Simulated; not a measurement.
# InSe2: what a guessed cell relaxes into, part 2 of 3

The task: take a trial cell of InSe2 to zero force and stress.

DFT PBE, scalar-relativistic, plane waves, PAW. The steps go on from the part before.

## 3. A loose first relaxation

Input file input.yaml:

```yaml
crystal:
  lattice:
    - [5.14436813, 0.0, 0.0]
    - [-2.57218407, 4.45515349, 0.0]
    - [0.0, 0.0, 7.29753517]
  atoms:
    - { symbol: In, position: [0.0, 0.0, 0.0] }
    - { symbol: In, position: [0.0, 0.0, 0.5] }
    - { symbol: Se, position: [0.33333333, 0.66666667, 0.46202511] }
    - { symbol: Se, position: [0.33333333, 0.66666667, 0.03797489] }
    - { symbol: Se, position: [0.66666667, 0.33333333, 0.53797489] }
    - { symbol: Se, position: [0.66666667, 0.33333333, 0.96202511] }
basis:
  ecutwfc: 420
kpoints:
  mp_grid: { grid: [6, 6, 4] }
hamiltonian:
  xc: pbe
scf:
  occupations: { method: gaussian, width: 0.1 }
  lower_state_search: "off"
output:
  forces: true
  stress: true
  eigenvalues: true
relax:
  adjacent_minimum: "off"
  f_tol: 0.04
  max_steps: 70
  cell: { stress_tol: 0.4 }
```

On the command line:

```sh
> dft run input.yaml --threads 1 --pin off --max-ram 2560MiB --backend cpu --events-out ev --progress --plain --runs-dir out
```

Output:

```text
Warning: RAYON_NUM_THREADS=1 ignored (pool sized by the plan → 1); use --threads N
Engine: dft, x86_64-unknown-linux-gnu
Pseudopotentials: kind: paw
Pseudopotential: In, paw, valence charge 13, recommended cutoff 420 eV (normal), In.paw
Pseudopotential: Se, paw, valence charge 16, recommended cutoff 420 eV (normal), Se.paw
Functional definition: PBE
  parameter kappa = 0.804
  parameter beta = 0.06672455060314922
  exchange = pbe_x(kappa = kappa, mu = beta*pi^2/3)
  correlation = pbe_c(beta = beta)
Crystal: 6 atoms, lattice volume = 167.252 Å³
Basis set: ecut = 420 eV, 3307 PW (Γ), exchange–correlation on 72×72×100 points (8 copies of the dense FFT grid, shifted against one another)
Bands: 54, of which v1, the nominal top of the filled ones, is band 45 counted from 1 (44 counted from 0)
Symmetry: 24 space group operations
Space group: P63/mmc (ITA 194), of the structure as read, at distance tolerance 5.5e-5 Å
k-points: 21 of 144
Non-local potential: In, projectors of the file, l = 0: 2, l = 1: 2, l = 2: 2, l = 3: 2
Non-local potential: Se, projectors of the file, l = 0: 2, l = 1: 2, l = 2: 3, l = 3: 1
PAW form: soft (Blöchl's): semilocal exchange-correlation on the pseudo side does not see the compensation charge
PAW one-centre angular grid: In, 590 points (default); XC on 64 Gauss nodes
PAW one-centre angular grid: Se, 590 points (default); XC on 64 Gauss nodes
Initial density: superposition of atomic densities (neutral atoms: chi_scale 0, normalization atom), corrected by the library's trained network
Initial wavefunctions: pseudopotential atomic-orbital guess
Functional: x = pbe(κ = 0.804, μ = 0.2195149727645171), c = pbe(β = 0.06672455060314922)
SCF iter   1: F=—  HF=-33070.174736 eV  |F-HF|=—  |Δ(HF+E_count)|=         —  Δρ=3.70e-3  dr2=3.49e-2  ethr=1.77e-3  ⟨swp⟩=6.0  Hψ=4015  notcnv=0  defer=12
preconditioner: auto → LDOS  [metal: Δε(μ)=0.062 eV  Ē_g=12.173 eV  σ=0.100 eV  W_gap=0.31  n_scr=40 (ndim 8)  ℏωp=20.3 eV  f_vac=0.058  D(μ)=5.41/eV (n_scr^D=34)  β→1.0]
SCF iter   2: F=—  HF=-33070.164452 eV  |F-HF|=—  |Δ(HF+E_count)|=   1.03e-2  Δρ=1.16e-3  dr2=1.79e-3  ethr=3.88e-5  ⟨swp⟩=2.0  Hψ=1589  notcnv=0  defer=17
SCF iter   3: F=—  HF=-33070.164277 eV  |F-HF|=—  |Δ(HF+E_count)|=   1.75e-4  Δρ=4.02e-4  dr2=2.56e-4  ethr=1.99e-6  ⟨swp⟩=2.0  Hψ=2030  notcnv=0  defer=17
SCF iter   4: F=—  HF=-33070.164220 eV  |F-HF|=—  |Δ(HF+E_count)|=   5.73e-5  Δρ=1.64e-4  dr2=5.66e-5  ethr=2.84e-7  ⟨swp⟩=2.0  Hψ=2027  notcnv=0  defer=17
SCF iter   5: F=—  HF=-33070.164153 eV  |F-HF|=—  |Δ(HF+E_count)|=   6.70e-5  Δρ=3.80e-5  dr2=3.39e-6  ethr=6.29e-8  ⟨swp⟩=2.0  Hψ=1434  notcnv=0  defer=17
SCF iter   6: F=—  HF=-33070.164152 eV  |F-HF|=—  |Δ(HF+E_count)|=   3.33e-7  Δρ=6.96e-6  dr2=1.12e-7  ethr=3.77e-9  ⟨swp⟩=2.6  Hψ=1934  notcnv=0  defer=17
SCF iter   7: F=-33070.164152 eV  HF=-33070.164152 eV  |F-HF|=2.65e-8  |Δ(HF+E_count)|=   8.95e-9  Δρ=4.07e-6  dr2=2.32e-8  ethr=1.11e-10  ⟨swp⟩=9.0  Hψ=4955  notcnv=0
SCF 1 converged in 7 iterations: F = -33070.164152 eV  dr2 = 2.32e-8
relax step   1: F+E_penalty+E_count = -33070.16415238 eV  Δ(F+E_penalty+E_count) = +0.000e0 eV  max|allowed force component| = 2.347e-1 eV/Å  Δτ_max = 0.0000 Å  P = -1.232 GPa  Ω = 167.252 Å³  (7 SCF iters, dr2 threshold 1.00e-7 eV, accepted)
Crystal: 6 atoms, lattice volume = 162.542 Å³
Basis set: ecut = 420 eV, 3175 PW (Γ), exchange–correlation on 72×72×100 points (8 copies of the dense FFT grid, shifted against one another)
Initial density: handed on by an earlier stage of this run
Initial wavefunctions: those handed on with the density
iter 1 solved again at ethr=3.47e-5 eV; its pass at ethr=3.10e-3 eV (dr2=3.12e-2 eV) is discarded
SCF iter   1: F=—  HF=-33070.277652 eV  |F-HF|=—  |Δ(HF+E_count)|=         —  Δρ=4.61e-3  dr2=3.05e-2  ethr=3.47e-5  ⟨swp⟩=1.8  Hψ=4919  notcnv=0
preconditioner: auto → LDOS  [metal: Δε(μ)=0.008 eV  Ē_g=12.401 eV  σ=0.100 eV  W_gap=0.05  n_scr=34 (ndim 8)  ℏωp=20.6 eV  f_vac=0.047  D(μ)=4.98/eV (n_scr^D=34)  β→1.0]
SCF iter   2: F=—  HF=-33070.271413 eV  |F-HF|=—  |Δ(HF+E_count)|=   6.24e-3  Δρ=2.44e-3  dr2=1.14e-2  ethr=3.39e-5  ⟨swp⟩=2.0  Hψ=2098  notcnv=0
SCF iter   3: F=—  HF=-33070.267322 eV  |F-HF|=—  |Δ(HF+E_count)|=   4.09e-3  Δρ=2.06e-4  dr2=5.45e-5  ethr=1.27e-5  ⟨swp⟩=2.0  Hψ=1501  notcnv=0
SCF iter   4: F=—  HF=-33070.267394 eV  |F-HF|=—  |Δ(HF+E_count)|=   7.13e-5  Δρ=6.06e-5  dr2=6.96e-6  ethr=6.05e-8  ⟨swp⟩=2.0  Hψ=1921  notcnv=0
SCF iter   5: F=-33070.267395 eV  HF=-33070.267395 eV  |F-HF|=6.13e-8  |Δ(HF+E_count)|=   1.08e-6  Δρ=1.12e-5  dr2=2.48e-7  ethr=6.67e-10  ⟨swp⟩=4.1  Hψ=5002  notcnv=0
SCF 2 converged in 5 iterations: F = -33070.267395 eV  dr2 = 2.48e-7
relax step   2: F+E_penalty+E_count = -33070.26739464 eV  Δ(F+E_penalty+E_count) = -1.032e-1 eV  max|allowed force component| = 1.638e-1 eV/Å  Δτ_max = 0.0594 Å  P = +0.399 GPa  Ω = 162.542 Å³  energy of the carried Pulay correction = +6.158e-4 eV  (5 SCF iters, dr2 threshold 6.00e-7 eV, accepted)
Crystal: 6 atoms, lattice volume = 165.975 Å³
Basis set: ecut = 420 eV, 3283 PW (Γ), exchange–correlation on 72×72×100 points (8 copies of the dense FFT grid, shifted against one another)
iter 1 solved again at ethr=2.99e-4 eV; its pass at ethr=3.10e-3 eV (dr2=2.69e-1 eV) is discarded
SCF iter   1: F=—  HF=-33070.471370 eV  |F-HF|=—  |Δ(HF+E_count)|=         —  Δρ=1.21e-2  dr2=2.69e-1  ethr=2.99e-4  ⟨swp⟩=1.5  Hψ=5252  notcnv=0
preconditioner: auto → LDOS  [metal: Δε(μ)=0.005 eV  Ē_g=12.411 eV  σ=0.100 eV  W_gap=0.03  n_scr=34 (ndim 8)  ℏωp=20.4 eV  f_vac=0.050  D(μ)=5.96/eV (n_scr^D=42)  β→1.0]
SCF iter   2: F=—  HF=-33070.414316 eV  |F-HF|=—  |Δ(HF+E_count)|=   5.71e-2  Δρ=6.77e-3  dr2=8.62e-2  ethr=2.98e-4  ⟨swp⟩=3.0  Hψ=2213  notcnv=0
SCF iter   3: F=—  HF=-33070.385636 eV  |F-HF|=—  |Δ(HF+E_count)|=   2.87e-2  Δρ=8.93e-4  dr2=3.56e-3  ethr=9.57e-5  ⟨swp⟩=2.0  Hψ=1693  notcnv=0  defer=23
SCF iter   4: F=—  HF=-33070.385412 eV  |F-HF|=—  |Δ(HF+E_count)|=   2.24e-4  Δρ=1.93e-4  dr2=1.71e-4  ethr=3.96e-6  ⟨swp⟩=2.1  Hψ=1457  notcnv=0  defer=23
SCF iter   5: F=—  HF=-33070.385412 eV  |F-HF|=—  |Δ(HF+E_count)|=   1.18e-7  Δρ=5.88e-5  dr2=4.26e-6  ethr=1.90e-7  ⟨swp⟩=2.0  Hψ=2056  notcnv=0  defer=23
SCF iter   6: F=—  HF=-33070.385404 eV  |F-HF|=—  |Δ(HF+E_count)|=   7.87e-6  Δρ=2.37e-5  dr2=7.15e-7  ethr=6.67e-10  ⟨swp⟩=9.0  Hψ=5829  notcnv=0
SCF iter   7: F=-33070.385405 eV  HF=-33070.385405 eV  |F-HF|=2.74e-9  |Δ(HF+E_count)|=   6.12e-7  Δρ=4.65e-6  dr2=2.99e-8  ethr=6.67e-10  ⟨swp⟩=5.0  Hψ=4584  notcnv=0
SCF 3 converged in 7 iterations: F = -33070.385405 eV  dr2 = 2.99e-8
relax step   3: F+E_penalty+E_count = -33070.38540480 eV  Δ(F+E_penalty+E_count) = -1.180e-1 eV  max|allowed force component| = 1.018e-1 eV/Å  Δτ_max = 0.1562 Å  P = +0.358 GPa  Ω = 165.975 Å³  energy of the carried Pulay correction = +1.640e-4 eV  (7 SCF iters, dr2 threshold 6.00e-7 eV, accepted)
[... from here on, the SCF cycles and remarks between the steps are left out ...]
relax step   4: F+E_penalty+E_count = -33070.40808996 eV  Δ(F+E_penalty+E_count) = -2.269e-2 eV  max|allowed force component| = 2.232e-1 eV/Å  Δτ_max = 0.1774 Å  P = +0.281 GPa  Ω = 174.123 Å³  energy of the carried Pulay correction = -8.484e-4 eV  (7 SCF iters, dr2 threshold 6.00e-7 eV, accepted)
relax step   5: F+E_penalty+E_count = -33070.49529802 eV  Δ(F+E_penalty+E_count) = -8.721e-2 eV  max|allowed force component| = 9.014e-2 eV/Å  Δτ_max = 0.0685 Å  P = +0.338 GPa  Ω = 178.657 Å³  energy of the carried Pulay correction = -1.378e-3 eV  (6 SCF iters, dr2 threshold 6.00e-7 eV, accepted)
relax step   6: F+E_penalty+E_count = -33070.55212812 eV  Δ(F+E_penalty+E_count) = -5.683e-2 eV  max|allowed force component| = 2.122e-2 eV/Å  Δτ_max = 0.0346 Å  P = +0.272 GPa  Ω = 186.478 Å³  energy of the carried Pulay correction = -2.242e-3 eV  (6 SCF iters, dr2 threshold 6.00e-7 eV, accepted)
relax step   7: F+E_penalty+E_count = -33070.57153171 eV  Δ(F+E_penalty+E_count) = -1.940e-2 eV  max|allowed force component| = 9.391e-3 eV/Å  Δτ_max = 0.0061 Å  P = -0.055 GPa  Ω = 194.765 Å³  energy of the carried Pulay correction = -3.093e-3 eV  (6 SCF iters, dr2 threshold 6.00e-7 eV, accepted)
relax step   8: F+E_penalty+E_count = -33070.59923190 eV  Δ(F+E_penalty+E_count) = -2.770e-2 eV  max|allowed force component| = 9.343e-3 eV/Å  Δτ_max = 0.0000 Å  P = +0.211 GPa  Ω = 194.765 Å³  stress off target by 6.47e-1 GPa  SCF on the basis re-selected at this cell (its energy is not comparable with the rows above)  (6 SCF iters)
relax step   9: F+E_penalty+E_count = -33070.62041652 eV  Δ(F+E_penalty+E_count) = -2.118e-2 eV  max|allowed force component| = 2.378e-3 eV/Å  Δτ_max = 0.0049 Å  P = +0.217 GPa  Ω = 200.880 Å³  energy of the carried Pulay correction = -6.430e-4 eV  (6 SCF iters, dr2 threshold 6.00e-7 eV, accepted)
relax step  10: F+E_penalty+E_count = -33070.63977970 eV  Δ(F+E_penalty+E_count) = -1.936e-2 eV  max|allowed force component| = 1.594e-3 eV/Å  Δτ_max = 0.0033 Å  P = +0.048 GPa  Ω = 209.364 Å³  energy of the carried Pulay correction = -1.485e-3 eV  (6 SCF iters, dr2 threshold 5.76e-7 eV, accepted)
relax step  11: F+E_penalty+E_count = -33070.65335504 eV  Δ(F+E_penalty+E_count) = -1.358e-2 eV  max|allowed force component| = 1.539e-3 eV/Å  Δτ_max = 0.0000 Å  P = +0.179 GPa  Ω = 216.637 Å³  energy of the carried Pulay correction = -2.148e-3 eV  (8 SCF iters, accepted)
relax step  12: F+E_penalty+E_count = -33070.65916989 eV  Δ(F+E_penalty+E_count) = -5.815e-3 eV  max|allowed force component| = 1.351e-3 eV/Å  Δτ_max = 0.0002 Å  P = -0.083 GPa  Ω = 225.469 Å³  energy of the carried Pulay correction = -2.914e-3 eV  (7 SCF iters, accepted)
Basis set: ecut = 420 eV, 4443 PW (Γ), exchange–correlation on 72×72×144 points (8 copies of the dense FFT grid, shifted against one another)
iter 1 solved again at ethr=3.06e-7 eV; its pass at ethr=3.10e-3 eV (dr2=2.76e-4 eV) is discarded
SCF iter   1: F=—  HF=-33070.621134 eV  |F-HF|=—  |Δ(HF+E_count)|=         —  Δρ=9.19e-4  dr2=9.37e-5  ethr=3.06e-7  ⟨swp⟩=3.0  Hψ=6753  notcnv=0
preconditioner: auto → LDOS  [metal: Δε(μ)=0.016 eV  Ē_g=12.269 eV  σ=0.100 eV  W_gap=0.09  n_scr=36 (ndim 8)  ℏωp=17.5 eV  f_vac=0.312  D(μ)=5.96/eV (n_scr^D=36)  β→1.0]
SCF iter   2: F=—  HF=-33070.667398 eV  |F-HF|=—  |Δ(HF+E_count)|=   4.63e-2  Δρ=1.11e-4  dr2=3.95e-5  ethr=1.04e-7  ⟨swp⟩=3.0  Hψ=2461  notcnv=0
SCF iter   3: F=—  HF=-33070.667171 eV  |F-HF|=—  |Δ(HF+E_count)|=   2.27e-4  Δρ=5.88e-5  dr2=6.13e-6  ethr=4.39e-8  ⟨swp⟩=2.0  Hψ=2084  notcnv=0
SCF iter   4: F=—  HF=-33070.667432 eV  |F-HF|=—  |Δ(HF+E_count)|=   2.62e-4  Δρ=1.04e-5  dr2=2.36e-7  ethr=6.81e-9  ⟨swp⟩=2.0  Hψ=2092  notcnv=0
SCF iter   5: F=—  HF=-33070.667434 eV  |F-HF|=—  |Δ(HF+E_count)|=   1.71e-6  Δρ=1.79e-6  dr2=7.04e-9  ethr=2.62e-10  ⟨swp⟩=2.0  Hψ=2094  notcnv=0
SCF iter   6: F=-33070.667434 eV  HF=-33070.667434 eV  |F-HF|=4.84e-9  |Δ(HF+E_count)|=   5.42e-8  Δρ=6.57e-7  dr2=1.24e-9  ethr=4.27e-12  ⟨swp⟩=6.1  Hψ=4615  notcnv=0
SCF 13 converged in 6 iterations: F = -33070.667434 eV  dr2 = 1.24e-9
relax step  13: F+E_penalty+E_count = -33070.66743393 eV  Δ(F+E_penalty+E_count) = -8.264e-3 eV  max|allowed force component| = 1.348e-3 eV/Å  Δτ_max = 0.0000 Å  P = -0.015 GPa  Ω = 225.469 Å³  stress off target by 2.00e-1 GPa  SCF on the basis re-selected at this cell (its energy is not comparable with the rows above)  (6 SCF iters)
basis re-selected at this cell: Δ(F+E_penalty+E_count) = -8.264e-3 eV, ΔP = +0.068 GPa vs the last step (what re-selecting the basis moved, of the pressure what is left beyond the Pulay correction that the steps carried, after the strain that the cell walked since its last selection, with what the two solves' SCF thresholds leave and, on support functions, any second-order correction that the steps lacked; it is no measure of the basis error at this ecutwfc). The dense FFT grid was sized anew with the basis: this SCF ran on 36×36×72 points, the steps before it on 36×36×60, so part of this shift can come from that change (see relax.cell in the input reference). This SCF's stress stands 2.00e-1 GPa from its target on what of the cell is left free (relax.cell.stress_tol is 4.00e-1 GPa) and its largest allowed force component is 1.35e-3 eV/Å (relax.f_tol is 4.00e-2 eV/Å): within both
SCF converged after 6 iterations
Free energy (F): -33070.667434 eV
Harris-Foulkes:  -33070.667434 eV  (|F-HF|=4.84e-9)
Internal energy: -33070.637659 eV  (E = F + TS)
E sigma→0 (E₀):  -33070.652546 eV
Entropy (-TS):   -0.029775 eV (-4.963 meV/atom)
Fermi energy:    4.245403 eV
--- Per-component energies (eV) ---
  E_band       = -1979.524867
  E_kinetic    = 948.347006
  E_local      = -15986.931153  (includes V_loc(G=0)·N_el)
  E_nonlocal   = -1645.517191
  E_hartree    = 7509.380304
  E_xc         = -843.818149
  E_vxc        = -585.668322  (∫ρ·V_xc dr)
  E_paw        = -15952.816993  (= ΣΔE_a)
  E_vpaw       = 271.483658  (= ΣTr[D̂ρ^β])
  E_aug_tail   = -0.002383  (compensation charges beyond the density's cutoff)
  E_ewald      = -7099.279100
  E_smearing   = -0.029775  (= −TS)
  E_closure    = 0.000000  (closes the sum)
  Σ components = -33070.667434   (vs F -33070.667434, Δ=0.00e0)
--- Forces (eV/Å), atoms counted from 1 ---
  atom   1  In    -0.00000000     0.00000000    -0.00000000
  atom   2  In     0.00000000    -0.00000000     0.00000000
  atom   3  Se    -0.00000000     0.00000000     0.00134800
  atom   4  Se     0.00000000     0.00000000    -0.00134800
  atom   5  Se     0.00000000    -0.00000000    -0.00134800
  atom   6  Se     0.00000000    -0.00000000     0.00134800
  max |Σ_I F_I| component: 5.55e-17 eV/Å
--- Stress (GPa, compression-positive) ---
       -0.122557      -0.000000      -0.000000
        0.000000      -0.122557      -0.000000
       -0.000000      -0.000000       0.200059
  P = ⅓ Tr σ = -0.0150 GPa (-0.150 kbar)
--- Band table (eV; the first three rows and the last of 21) ---
  k-point 0: bands = ["-43.6005", "-43.6005", "-43.6005", "-43.6005", "-43.5945", "-43.5945", "-43.5945", "-43.5945", "-43.3814", "-43.3814", "-43.3814", "-43.3814", "-43.3785", "-43.3785", "-43.3785", "-43.3785", "-43.3126", "-43.3126", "-43.3056", "-43.3056", "-10.6865", "-10.6829", "-10.3688", "-10.3688", "-10.3677", "-10.3677", "-10.3481", "-10.3481", "-10.3479", "-10.3479", "-9.4617", "-9.4374", "-6.7229", "-6.7109", "0.5441", "0.5441", "0.5720", "0.5720", "0.9405", "1.3943", "1.5196", "1.6076", "2.1673", "2.1673", "2.2148", "2.2148", "4.2258", "4.4523", "7.2638", "7.9459", "8.6592", "11.4073", "11.4073", "11.4380"]
  k-point 1: bands = ["-43.6005", "-43.6005", "-43.6005", "-43.6005", "-43.5945", "-43.5945", "-43.5945", "-43.5945", "-43.3814", "-43.3814", "-43.3814", "-43.3814", "-43.3785", "-43.3785", "-43.3785", "-43.3785", "-43.3126", "-43.3126", "-43.3056", "-43.3056", "-10.6859", "-10.6834", "-10.3686", "-10.3686", "-10.3679", "-10.3679", "-10.3481", "-10.3481", "-10.3480", "-10.3480", "-9.4581", "-9.4410", "-6.7212", "-6.7126", "0.5482", "0.5482", "0.5679", "0.5679", "1.0045", "1.3345", "1.5165", "1.5891", "2.1742", "2.1742", "2.2078", "2.2078", "4.2576", "4.4176", "7.3689", "7.8830", "8.8945", "10.9927", "11.4491", "11.4491"]
  k-point 2: bands = ["-43.6005", "-43.6005", "-43.6005", "-43.6005", "-43.5945", "-43.5945", "-43.5945", "-43.5945", "-43.3814", "-43.3814", "-43.3814", "-43.3814", "-43.3785", "-43.3785", "-43.3785", "-43.3785", "-43.3126", "-43.3126", "-43.3056", "-43.3056", "-10.6847", "-10.6847", "-10.3683", "-10.3683", "-10.3683", "-10.3683", "-10.3480", "-10.3480", "-10.3480", "-10.3480", "-9.4496", "-9.4496", "-6.7169", "-6.7169", "0.5580", "0.5580", "0.5580", "0.5580", "1.1663", "1.1663", "1.5473", "1.5473", "2.1909", "2.1909", "2.1909", "2.1909", "4.3361", "4.3361", "7.6311", "7.6311", "9.7104", "9.7104", "11.5008", "11.5008"]
  k-point 20: bands = ["-43.6038", "-43.6038", "-43.5975", "-43.5975", "-43.5975", "-43.5975", "-43.5911", "-43.5911", "-43.3817", "-43.3817", "-43.3800", "-43.3800", "-43.3800", "-43.3800", "-43.3783", "-43.3783", "-43.3091", "-43.3091", "-43.3091", "-43.3091", "-10.4500", "-10.4500", "-10.4006", "-10.4006", "-10.4006", "-10.4006", "-10.3716", "-10.3716", "-10.3716", "-10.3716", "-8.3145", "-8.3145", "-8.3144", "-8.3144", "-2.5305", "-2.5305", "1.9748", "1.9748", "1.9757", "1.9757", "2.7450", "2.7450", "2.7476", "2.7476", "3.8063", "3.8063", "5.8531", "5.8531", "5.8766", "5.8766", "10.2764", "10.2764", "10.2779", "10.2779"]
--- Relaxed structure (11 steps of the walk, 11 accepted, 2 SCFs on fresh bases) ---
  F+E_penalty+E_count = -33070.66743393 eV   max|allowed force component| = 1.348e-3 eV/Å   (the final SCF, on the basis selected at the relaxed cell)
  cell:  # Å, volume = 225.4687 Å³
    - [5.073638469858386, 2.8470613468911412e-9, 1.0789470696007096e-32]
    - [-2.5368192373948206, 4.3938998030918395, 2.5987267594489042e-33]
    - [1.6665865147081483e-32, 1.4116296013053312e-32, 10.113851308162628]
  atoms:
    - { symbol: In, position: [1.278811789074631e-33, -7.445039537290388e-35, 6.34831545847763e-19] }
    - { symbol: In, position: [9.7343367334875e-34, 2.569739418285729e-34, 0.5] }
    - { symbol: Se, position: [0.3333333333333333, 0.6666666666666667, 0.4998189065116038] }
    - { symbol: Se, position: [0.3333333333333333, 0.6666666666666667, 0.00018109348839630694] }
    - { symbol: Se, position: [0.6666666666666666, 0.33333333333333337, 0.5001810934883962] }
    - { symbol: Se, position: [0.6666666666666666, 0.33333333333333337, 0.9998189065116038] }
```

Wall time 1.7 min (1 thread of Intel Xeon 6975P-C (Granite Rapids), shared host); peak memory 0.61 GiB.

Step by step:

```
step  E - E(step 1) (eV/cell)  largest force component (eV/Å)  pressure (GPa)  volume (Å³)
   1                   0.0000                          0.2347           -1.23       167.25
   2                  -0.1032                          0.1638            0.40       162.54
   3                  -0.2213                          0.1018            0.36       165.98
   4                  -0.2439                          0.2232            0.28       174.12
   5                  -0.3311                          0.0901            0.34       178.66
   6                  -0.3880                          0.0212            0.27       186.48
   7                  -0.4074                          0.0094           -0.05       194.77
   8                  -0.4351                          0.0093            0.21       194.77
   9                  -0.4563                          0.0024            0.22       200.88
  10                  -0.4756                          0.0016            0.05       209.36
  11                  -0.4892                          0.0015            0.18       216.64
  12                  -0.4950                          0.0014           -0.08       225.47
  13                  -0.5033                          0.0013           -0.02       225.47
```

Step 1 is the start. Steps 8, 13 each repeat the geometry before them on a plane-wave basis chosen anew, so the energy can jump there without any move.

|  | before | after | change |
| --- | --- | --- | --- |
| a (Å) | 5.144 | 5.074 | -1.4 % |
| b (Å) | 5.144 | 5.074 | -1.4 % |
| c (Å) | 7.298 | 10.114 | +38.6 % |
| volume (Å³/atom) | 27.88 | 37.58 | +34.8 % |
| shortest distance (Å) | 2.983 | 2.929 | -1.8 % |
| space group (0.01 Å) | P6_3/mmc | P6/mmm | changed |

The end holds layers, chains or molecules that no bond joins, and this functional has no dispersion term, so the space between them comes out too large.

Forces and stress were held to the start's 24 operations: a distortion of lower symmetry was not tested.

(Part 2 of 3 ends here.)
